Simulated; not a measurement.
# Filling a hard-walled sphere of radius 9.38 bohr*: electrons 23 to 30

Aim: add electrons one at a time to a hard-walled sphere of radius 9.38 bohr*, try the lowest free levels for each, keep the configuration of least energy, and see where shells close.

Program: a radial solver, version 2. Model: non-relativistic spin-polarised Kohn-Sham, LDA (Slater exchange, Perdew-Wang correlation), spherically averaged shells. All values are calculated.

### Step 1. The system

```
well                     : a hard-walled sphere of radius 9.38 bohr*
functional               : LDA (Slater exchange, Perdew-Wang correlation)
levels                   : named by radial order: 1s, 1p, 1d, 2s, 1f and so on
units                    : effective atomic units, hartree* and bohr*
configuration carried in : 1s2 1p6 1d10 1f(up 4, down 0) (N = 22, energy 32.868303)
```

### Step 2. 23 electrons

Trying: add 1f up. The run's settings:

```ini
kind = hard wall
xc = PW
radius = 9.38  # bohr
z = 0  # e
electrons = 23
background = 0  # e
configuration = 1s2 1p6 1d10 1f(up 5, down 0)
```

On the command line:

```
python run_model.py task.json out
```

task.json names the series; the program runs every candidate in turn, and a move starts from the lowest state found so far. In the records, mag is the spin moment and err the last SCF error; their hartree and bohr are effective units.

From the run's result record (rounded, not every field):

```text
{
  "status": "converged",
  "energy_total [hartree]": 35.8561206,
  "energy_kinetic [hartree]": 6.032168,
  "energy_external [hartree]": 0.0,
  "energy_hartree [hartree]": 34.31153,
  "energy_xc [hartree]": -4.487582,
  "energy_background [hartree]": 0.0,
  "orbitals [level, occupation, hartree, mean radius in bohr]": [
    ["1s up", 1, 2.92448, 7.10577],
    ["1p up", 3, 2.94602, 7.16274],
    ["1d up", 5, 2.98761, 7.24012],
    ["1f up", 5, 3.04789, 7.32238],
    ["1s down", 1, 2.94333, 7.08076],
    ["1p down", 3, 2.96511, 7.1441],
    ["1d down", 5, 3.00701, 7.22733]
  ],
  "r2_mean [bohr^2]": 53.12776,
  "mag [bohr magneton]": 5,
  "err": 5.5e-10
}
```

Trying: add 1f down. Changed: configuration = 1s2 1p6 1d10 1f(up 4, down 1).

Result:

```text
{
  "status": "converged",
  "energy_total [hartree]": 35.8718174,
  "energy_kinetic [hartree]": 6.031817,
  "energy_external [hartree]": 0.0,
  "energy_hartree [hartree]": 34.31166,
  "energy_xc [hartree]": -4.471658,
  "energy_background [hartree]": 0.0,
  "orbitals [level, occupation, hartree, mean radius in bohr]": [
    ["1s up", 1, 2.92792, 7.10162],
    ["1p up", 3, 2.9495, 7.15963],
    ["1d up", 5, 2.99114, 7.23799],
    ["1f up", 4, 3.05146, 7.32101],
    ["1s down", 1, 2.93917, 7.08678],
    ["1p down", 3, 2.96089, 7.14858],
    ["1d down", 5, 3.00271, 7.23041],
    ["1f down", 1, 3.0632, 7.31606]
  ],
  "r2_mean [bohr^2]": 53.1271,
  "mag [bohr magneton]": 3,
  "err": 5.1e-10
}
```

Trying: add 1g up. Changed: configuration = 1s2 1p6 1d10 1f(up 4, down 0) 1g(up 1, down 0).

Result:

```text
{
  "status": "converged",
  "energy_total [hartree]": 35.9340051,
  "energy_kinetic [hartree]": 6.120648,
  "energy_external [hartree]": 0.0,
  "energy_hartree [hartree]": 34.30143,
  "energy_xc [hartree]": -4.488077,
  "energy_background [hartree]": 0.0,
  "orbitals [level, occupation, hartree, mean radius in bohr]": [
    ["1s up", 1, 2.92402, 7.10508],
    ["1p up", 3, 2.94556, 7.16222],
    ["1d up", 5, 2.98716, 7.23974],
    ["1f up", 4, 3.04745, 7.3221],
    ["1g up", 1, 3.12534, 7.4028],
    ["1s down", 1, 2.94285, 7.07854],
    ["1p down", 3, 2.96465, 7.14226],
    ["1d down", 5, 3.00657, 7.22586]
  ],
  "r2_mean [bohr^2]": 53.16385,
  "mag [bohr magneton]": 5,
  "err": 5.6e-10
}
```

Trying: move 1f up to 1f down: the same state as a run above.

| candidate | configuration | above the lowest (hartree*) |
| --- | --- | --- |
| add 1f up | 1s2 1p6 1d10 1f(up 5, down 0) | lowest |
| add 1f down | 1s2 1p6 1d10 1f(up 4, down 1) | 0.0157 |
| add 1g up | 1s2 1p6 1d10 1f(up 4, down 0) 1g(up 1, down 0) | 0.0779 |
| move 1f up to 1f down | 1s2 1p6 1d10 1f(up 4, down 1) | 0.0157 |

Lowest: 1s2 1p6 1d10 1f(up 5, down 0).

### Step 3. N = 24

Trying: add 1f up. The run's settings:

```ini
kind = hard wall
xc = PW
radius = 9.38  # bohr
z = 0  # e
electrons = 24
background = 0  # e
configuration = 1s2 1p6 1d10 1f(up 6, down 0)
```

From the run's result record (rounded, not every field):

```text
{
  "status": "converged",
  "energy_total [hartree]": 38.9640733,
  "energy_kinetic [hartree]": 6.462777,
  "energy_external [hartree]": 0.0,
  "energy_hartree [hartree]": 37.25804,
  "energy_xc [hartree]": -4.756745,
  "energy_background [hartree]": 0.0,
  "orbitals [level, occupation, hartree, mean radius in bohr]": [
    ["1s up", 1, 3.04557, 7.13377],
    ["1p up", 3, 3.06688, 7.18739],
    ["1d up", 5, 3.10813, 7.26126],
    ["1f up", 6, 3.16801, 7.34048],
    ["1s down", 1, 3.06776, 7.10565],
    ["1p down", 3, 3.08934, 7.16624],
    ["1d down", 5, 3.13093, 7.24663]
  ],
  "r2_mean [bohr^2]": 53.47263,
  "mag [bohr magneton]": 6,
  "err": 5.5e-10
}
```

Trying: add 1f down. Changed: configuration = 1s2 1p6 1d10 1f(up 5, down 1).

Result:

```text
{
  "status": "converged",
  "energy_total [hartree]": 38.9832753,
  "energy_kinetic [hartree]": 6.462305,
  "energy_external [hartree]": 0.0,
  "energy_hartree [hartree]": 37.25823,
  "energy_xc [hartree]": -4.737258,
  "energy_background [hartree]": 0.0,
  "orbitals [level, occupation, hartree, mean radius in bohr]": [
    ["1s up", 1, 3.04888, 7.13002],
    ["1p up", 3, 3.07023, 7.18456],
    ["1d up", 5, 3.11153, 7.25931],
    ["1f up", 5, 3.17145, 7.33921],
    ["1s down", 1, 3.06359, 7.11152],
    ["1p down", 3, 3.08512, 7.17063],
    ["1d down", 5, 3.12663, 7.24968],
    ["1f down", 1, 3.18676, 7.33288]
  ],
  "r2_mean [bohr^2]": 53.47171,
  "mag [bohr magneton]": 4,
  "err": 5.3e-10
}
```

Trying: add 1g up. Changed: configuration = 1s2 1p6 1d10 1f(up 5, down 0) 1g(up 1, down 0).

Result:

```text
{
  "status": "converged",
  "energy_total [hartree]": 39.0415291,
  "energy_kinetic [hartree]": 6.550837,
  "energy_external [hartree]": 0.0,
  "energy_hartree [hartree]": 37.248,
  "energy_xc [hartree]": -4.757307,
  "energy_background [hartree]": 0.0,
  "orbitals [level, occupation, hartree, mean radius in bohr]": [
    ["1s up", 1, 3.04513, 7.1331],
    ["1p up", 3, 3.06645, 7.18687],
    ["1d up", 5, 3.1077, 7.26087],
    ["1f up", 5, 3.16759, 7.34019],
    ["1g up", 1, 3.24505, 7.41837],
    ["1s down", 1, 3.0673, 7.10356],
    ["1p down", 3, 3.0889, 7.1645],
    ["1d down", 5, 3.13052, 7.24523]
  ],
  "r2_mean [bohr^2]": 53.50614,
  "mag [bohr magneton]": 6,
  "err": 5.7e-10
}
```

Trying: move 1f up to 1f down: the same state as a run above.

Trying: move 1d down to 1f up. Changed: configuration = 1s2 1p6 1d(up 5, down 4) 1f(up 7, down 0).

Result:

```text
{
  "status": "converged",
  "energy_total [hartree]": 38.9972644,
  "energy_kinetic [hartree]": 6.533842,
  "energy_external [hartree]": 0.0,
  "energy_hartree [hartree]": 37.24838,
  "energy_xc [hartree]": -4.784953,
  "energy_background [hartree]": 0.0,
  "orbitals [level, occupation, hartree, mean radius in bohr]": [
    ["1s up", 1, 3.04195, 7.1352],
    ["1p up", 3, 3.06324, 7.18828],
    ["1d up", 5, 3.10447, 7.26165],
    ["1f up", 7, 3.16434, 7.34051],
    ["1s down", 1, 3.07175, 7.09887],
    ["1p down", 3, 3.0934, 7.16121],
    ["1d down", 4, 3.13507, 7.24316]
  ],
  "r2_mean [bohr^2]": 53.50839,
  "mag [bohr magneton]": 8,
  "err": 5.8e-10
}
```

| candidate | configuration | above the lowest (hartree*) |
| --- | --- | --- |
| add 1f up | 1s2 1p6 1d10 1f(up 6, down 0) | lowest |
| add 1f down | 1s2 1p6 1d10 1f(up 5, down 1) | 0.0192 |
| add 1g up | 1s2 1p6 1d10 1f(up 5, down 0) 1g(up 1, down 0) | 0.0775 |
| move 1f up to 1f down | 1s2 1p6 1d10 1f(up 5, down 1) | 0.0192 |
| move 1d down to 1f up | 1s2 1p6 1d(up 5, down 4) 1f(up 7, down 0) | 0.0332 |

The series goes on from 1s2 1p6 1d10 1f(up 6, down 0).

From the same record, its empty bound levels (hartree) and its density (bohr, e/bohr³):

```text
empty: [["2s up", 3.369], ["2p up", 3.4427], ["1g up", 3.2455], ["2d up", 3.5415], ["2s down", 3.3755], ["1f down", 3.1911], ["2p down", 3.4516], ["1g down", 3.2688], ["2d down", 3.5523]]
r: [0.2925, 0.758, 1.224, 1.689, 2.155, 2.62, 3.086, 3.551, 4.017, 4.482, 4.948, 5.413, 5.879, 6.345, 6.81, 7.276, 7.741, 8.207, 8.672, 9.138]
n: [1.658e-05, 2.132e-05, 3.246e-05, 5.486e-05, 9.811e-05, 0.0001792, 0.000328, 0.0005927, 0.00105, 0.001806, 0.003001, 0.004765, 0.007165, 0.01003, 0.01278, 0.01434, 0.01344, 0.0096, 0.004301, 0.0005403]
```

### Step 4. 25 electrons

Trying: add 1f up. The run's settings:

```ini
kind = hard wall
xc = PW
radius = 9.38  # bohr
z = 0  # e
electrons = 25
background = 0  # e
configuration = 1s2 1p6 1d10 1f(up 7, down 0)
```

From the run's result record (rounded, not every field):

```text
{
  "status": "converged",
  "energy_total [hartree]": 42.1921282,
  "energy_kinetic [hartree]": 6.899329,
  "energy_external [hartree]": 0.0,
  "energy_hartree [hartree]": 40.32391,
  "energy_xc [hartree]": -5.031115,
  "energy_background [hartree]": 0.0,
  "orbitals [level, occupation, hartree, mean radius in bohr]": [
    ["1s up", 1, 3.16657, 7.16032],
    ["1p up", 3, 3.18767, 7.21089],
    ["1d up", 5, 3.2286, 7.28152],
    ["1f up", 7, 3.28809, 7.3579],
    ["1s down", 1, 3.19198, 7.12947],
    ["1p down", 3, 3.21338, 7.18749],
    ["1d down", 5, 3.25467, 7.2652]
  ],
  "r2_mean [bohr^2]": 53.79937,
  "mag [bohr magneton]": 7,
  "err": 4.9e-10
}
```

Trying: add 1f down. Changed: configuration = 1s2 1p6 1d10 1f(up 6, down 1).

Result:

```text
{
  "status": "converged",
  "energy_total [hartree]": 42.2147052,
  "energy_kinetic [hartree]": 6.898727,
  "energy_external [hartree]": 0.0,
  "energy_hartree [hartree]": 40.32417,
  "energy_xc [hartree]": -5.008195,
  "energy_background [hartree]": 0.0,
  "orbitals [level, occupation, hartree, mean radius in bohr]": [
    ["1s up", 1, 3.16977, 7.15692],
    ["1p up", 3, 3.19091, 7.20831],
    ["1d up", 5, 3.23187, 7.27972],
    ["1f up", 6, 3.29141, 7.35672],
    ["1s down", 1, 3.1878, 7.13519],
    ["1p down", 3, 3.20915, 7.19182],
    ["1d down", 5, 3.25038, 7.26822],
    ["1f down", 1, 3.31016, 7.3491]
  ],
  "r2_mean [bohr^2]": 53.79818,
  "mag [bohr magneton]": 5,
  "err": 4.6e-10
}
```

Trying: add 1g up. Changed: configuration = 1s2 1p6 1d10 1f(up 6, down 0) 1g(up 1, down 0).

Result:

```text
{
  "status": "converged",
  "energy_total [hartree]": 42.2691742,
  "energy_kinetic [hartree]": 6.98698,
  "energy_external [hartree]": 0.0,
  "energy_hartree [hartree]": 40.31393,
  "energy_xc [hartree]": -5.031736,
  "energy_background [hartree]": 0.0,
  "orbitals [level, occupation, hartree, mean radius in bohr]": [
    ["1s up", 1, 3.16615, 7.15967],
    ["1p up", 3, 3.18726, 7.21039],
    ["1d up", 5, 3.22819, 7.28114],
    ["1f up", 6, 3.28769, 7.3576],
    ["1g up", 1, 3.36474, 7.43342],
    ["1s down", 1, 3.19154, 7.12751],
    ["1p down", 3, 3.21296, 7.18586],
    ["1d down", 5, 3.25428, 7.26388]
  ],
  "r2_mean [bohr^2]": 53.83056,
  "mag [bohr magneton]": 7,
  "err": 5.1e-10
}
```

Trying: move 1f up to 1f down: the same state as a run above.

| candidate | configuration | above the lowest (hartree*) |
| --- | --- | --- |
| add 1f up | 1s2 1p6 1d10 1f(up 7, down 0) | lowest |
| add 1f down | 1s2 1p6 1d10 1f(up 6, down 1) | 0.0226 |
| add 1g up | 1s2 1p6 1d10 1f(up 6, down 0) 1g(up 1, down 0) | 0.0770 |
| move 1f up to 1f down | 1s2 1p6 1d10 1f(up 6, down 1) | 0.0226 |

Lowest: 1s2 1p6 1d10 1f(up 7, down 0).

### Step 5. Electron number 26

Trying: add 1f down. The run's settings:

```ini
kind = hard wall
xc = PW
radius = 9.38  # bohr
z = 0  # e
electrons = 26
background = 0  # e
configuration = 1s2 1p6 1d10 1f(up 7, down 1)
```

From the run's result record (rounded, not every field):

```text
{
  "status": "converged",
  "energy_total [hartree]": 45.5660774,
  "energy_kinetic [hartree]": 7.341066,
  "energy_external [hartree]": 0.0,
  "energy_hartree [hartree]": 43.5093,
  "energy_xc [hartree]": -5.284286,
  "energy_background [hartree]": 0.0,
  "orbitals [level, occupation, hartree, mean radius in bohr]": [
    ["1s up", 1, 3.29057, 7.18245],
    ["1p up", 3, 3.31151, 7.23098],
    ["1d up", 5, 3.35216, 7.29931],
    ["1f up", 7, 3.41133, 7.37359],
    ["1s down", 1, 3.31182, 7.15788],
    ["1p down", 3, 3.333, 7.21218],
    ["1d down", 5, 3.37395, 7.2861],
    ["1f down", 1, 3.4334, 7.36477]
  ],
  "r2_mean [bohr^2]": 54.10833,
  "mag [bohr magneton]": 6,
  "err": 3.4e-10
}
```

Trying: add 1g up. Changed: configuration = 1s2 1p6 1d10 1f(up 7, down 0) 1g(up 1, down 0).

Result:

```text
{
  "status": "converged",
  "energy_total [hartree]": 45.616897,
  "energy_kinetic [hartree]": 7.42906,
  "energy_external [hartree]": 0.0,
  "energy_hartree [hartree]": 43.49903,
  "energy_xc [hartree]": -5.311196,
  "energy_background [hartree]": 0.0,
  "orbitals [level, occupation, hartree, mean radius in bohr]": [
    ["1s up", 1, 3.28707, 7.18492],
    ["1p up", 3, 3.30798, 7.23286],
    ["1d up", 5, 3.34861, 7.30059],
    ["1f up", 7, 3.40775, 7.37439],
    ["1g up", 1, 3.4844, 7.44796],
    ["1s down", 1, 3.31558, 7.15046],
    ["1p down", 3, 3.33682, 7.20639],
    ["1d down", 5, 3.37786, 7.28185]
  ],
  "r2_mean [bohr^2]": 54.13889,
  "mag [bohr magneton]": 8,
  "err": 4.1e-10
}
```

Trying: add 1g down. Changed: configuration = 1s2 1p6 1d10 1f(up 7, down 0) 1g(up 0, down 1).

Result:

```text
{
  "status": "converged",
  "energy_total [hartree]": 45.6429921,
  "energy_kinetic [hartree]": 7.428438,
  "energy_external [hartree]": 0.0,
  "energy_hartree [hartree]": 43.49929,
  "energy_xc [hartree]": -5.284738,
  "energy_background [hartree]": 0.0,
  "orbitals [level, occupation, hartree, mean radius in bohr]": [
    ["1s up", 1, 3.29015, 7.18069],
    ["1p up", 3, 3.31111, 7.22948],
    ["1d up", 5, 3.35178, 7.29807],
    ["1f up", 7, 3.41097, 7.37258],
    ["1s down", 1, 3.31141, 7.15754],
    ["1p down", 3, 3.33258, 7.21196],
    ["1d down", 5, 3.37354, 7.28597],
    ["1g down", 1, 3.50991, 7.4419]
  ],
  "r2_mean [bohr^2]": 54.13806,
  "mag [bohr magneton]": 6,
  "err": 3.5e-10
}
```

Trying: move 1f up to 1f down. Changed: configuration = 1s2 1p6 1d10 1f(up 6, down 2).

Result:

```text
{
  "status": "converged",
  "energy_total [hartree]": 45.5844161,
  "energy_kinetic [hartree]": 7.340534,
  "energy_external [hartree]": 0.0,
  "energy_hartree [hartree]": 43.50954,
  "energy_xc [hartree]": -5.26566,
  "energy_background [hartree]": 0.0,
  "orbitals [level, occupation, hartree, mean radius in bohr]": [
    ["1s up", 1, 3.29377, 7.17913],
    ["1p up", 3, 3.31474, 7.22843],
    ["1d up", 5, 3.35544, 7.29752],
    ["1f up", 6, 3.41465, 7.37241],
    ["1s down", 1, 3.30787, 7.16292],
    ["1p down", 3, 3.32899, 7.21603],
    ["1d down", 5, 3.36988, 7.28881],
    ["1f down", 2, 3.42928, 7.36659]
  ],
  "r2_mean [bohr^2]": 54.10727,
  "mag [bohr magneton]": 4,
  "err": 4.7e-10
}
```

| candidate | configuration | above the lowest (hartree*) |
| --- | --- | --- |
| add 1f down | 1s2 1p6 1d10 1f(up 7, down 1) | lowest |
| add 1g up | 1s2 1p6 1d10 1f(up 7, down 0) 1g(up 1, down 0) | 0.0508 |
| add 1g down | 1s2 1p6 1d10 1f(up 7, down 0) 1g(up 0, down 1) | 0.0769 |
| move 1f up to 1f down | 1s2 1p6 1d10 1f(up 6, down 2) | 0.0183 |

The series goes on from 1s2 1p6 1d10 1f(up 7, down 1).

### Step 6. N = 27

Trying: add 1f down. The run's settings:

```ini
kind = hard wall
xc = PW
radius = 9.38  # bohr
z = 0  # e
electrons = 27
background = 0  # e
configuration = 1s2 1p6 1d10 1f(up 7, down 2)
```

From the run's result record (rounded, not every field):

```text
{
  "status": "converged",
  "energy_total [hartree]": 49.0589496,
  "energy_kinetic [hartree]": 7.788636,
  "energy_external [hartree]": 0.0,
  "energy_hartree [hartree]": 46.81374,
  "energy_xc [hartree]": -5.543423,
  "energy_background [hartree]": 0.0,
  "orbitals [level, occupation, hartree, mean radius in bohr]": [
    ["1s up", 1, 3.41438, 7.2037],
    ["1p up", 3, 3.43517, 7.25032],
    ["1d up", 5, 3.47556, 7.31648],
    ["1f up", 7, 3.53442, 7.38877],
    ["1s down", 1, 3.4317, 7.18458],
    ["1p down", 3, 3.45266, 7.23556],
    ["1d down", 5, 3.49329, 7.30603],
    ["1f down", 2, 3.55236, 7.38173]
  ],
  "r2_mean [bohr^2]": 54.40242,
  "mag [bohr magneton]": 5,
  "err": 2.8e-10
}
```

Trying: add 1g up. Changed: configuration = 1s2 1p6 1d10 1f(up 7, down 1) 1g(up 1, down 0).

Result:

```text
{
  "status": "converged",
  "energy_total [hartree]": 49.1136584,
  "energy_kinetic [hartree]": 7.876184,
  "energy_external [hartree]": 0.0,
  "energy_hartree [hartree]": 46.80354,
  "energy_xc [hartree]": -5.566064,
  "energy_background [hartree]": 0.0,
  "orbitals [level, occupation, hartree, mean radius in bohr]": [
    ["1s up", 1, 3.41089, 7.20616],
    ["1p up", 3, 3.43165, 7.25221],
    ["1d up", 5, 3.47202, 7.31779],
    ["1f up", 7, 3.53084, 7.38959],
    ["1g up", 1, 3.60715, 7.46143],
    ["1s down", 1, 3.43526, 7.17793],
    ["1p down", 3, 3.45628, 7.23032],
    ["1d down", 5, 3.49699, 7.30215],
    ["1f down", 1, 3.55614, 7.37894]
  ],
  "r2_mean [bohr^2]": 54.431,
  "mag [bohr magneton]": 7,
  "err": 2.1e-10
}
```

Trying: add 1g down. Changed: configuration = 1s2 1p6 1d10 1f(up 7, down 1) 1g(up 0, down 1).

Result:

```text
{
  "status": "converged",
  "energy_total [hartree]": 49.1354675,
  "energy_kinetic [hartree]": 7.875613,
  "energy_external [hartree]": 0.0,
  "energy_hartree [hartree]": 46.8038,
  "energy_xc [hartree]": -5.543942,
  "energy_background [hartree]": 0.0,
  "orbitals [level, occupation, hartree, mean radius in bohr]": [
    ["1s up", 1, 3.41399, 7.20205],
    ["1p up", 3, 3.43478, 7.2489],
    ["1d up", 5, 3.4752, 7.3153],
    ["1f up", 7, 3.53407, 7.3878],
    ["1s down", 1, 3.4313, 7.18422],
    ["1p down", 3, 3.45226, 7.23532],
    ["1d down", 5, 3.4929, 7.30587],
    ["1f down", 1, 3.55197, 7.38162],
    ["1g down", 1, 3.62849, 7.45641]
  ],
  "r2_mean [bohr^2]": 54.43018,
  "mag [bohr magneton]": 5,
  "err": 3e-10
}
```

Trying: move 1f up to 1f down. Changed: configuration = 1s2 1p6 1d10 1f(up 6, down 3).

Result:

```text
{
  "status": "converged",
  "energy_total [hartree]": 49.073276,
  "energy_kinetic [hartree]": 7.78819,
  "energy_external [hartree]": 0.0,
  "energy_hartree [hartree]": 46.81395,
  "energy_xc [hartree]": -5.528866,
  "energy_background [hartree]": 0.0,
  "orbitals [level, occupation, hartree, mean radius in bohr]": [
    ["1s up", 1, 3.41759, 7.20045],
    ["1p up", 3, 3.4384, 7.2478],
    ["1d up", 5, 3.47884, 7.3147],
    ["1f up", 6, 3.53773, 7.38757],
    ["1s down", 1, 3.42793, 7.18907],
    ["1p down", 3, 3.44885, 7.23902],
    ["1d down", 5, 3.48943, 7.30848],
    ["1f down", 3, 3.54845, 7.38339]
  ],
  "r2_mean [bohr^2]": 54.40154,
  "mag [bohr magneton]": 3,
  "err": 2.6e-10
}
```

| candidate | configuration | above the lowest (hartree*) |
| --- | --- | --- |
| add 1f down | 1s2 1p6 1d10 1f(up 7, down 2) | lowest |
| add 1g up | 1s2 1p6 1d10 1f(up 7, down 1) 1g(up 1, down 0) | 0.0547 |
| add 1g down | 1s2 1p6 1d10 1f(up 7, down 1) 1g(up 0, down 1) | 0.0765 |
| move 1f up to 1f down | 1s2 1p6 1d10 1f(up 6, down 3) | 0.0143 |

Kept: 1s2 1p6 1d10 1f(up 7, down 2).

(Part 1 of 2 ends here.)
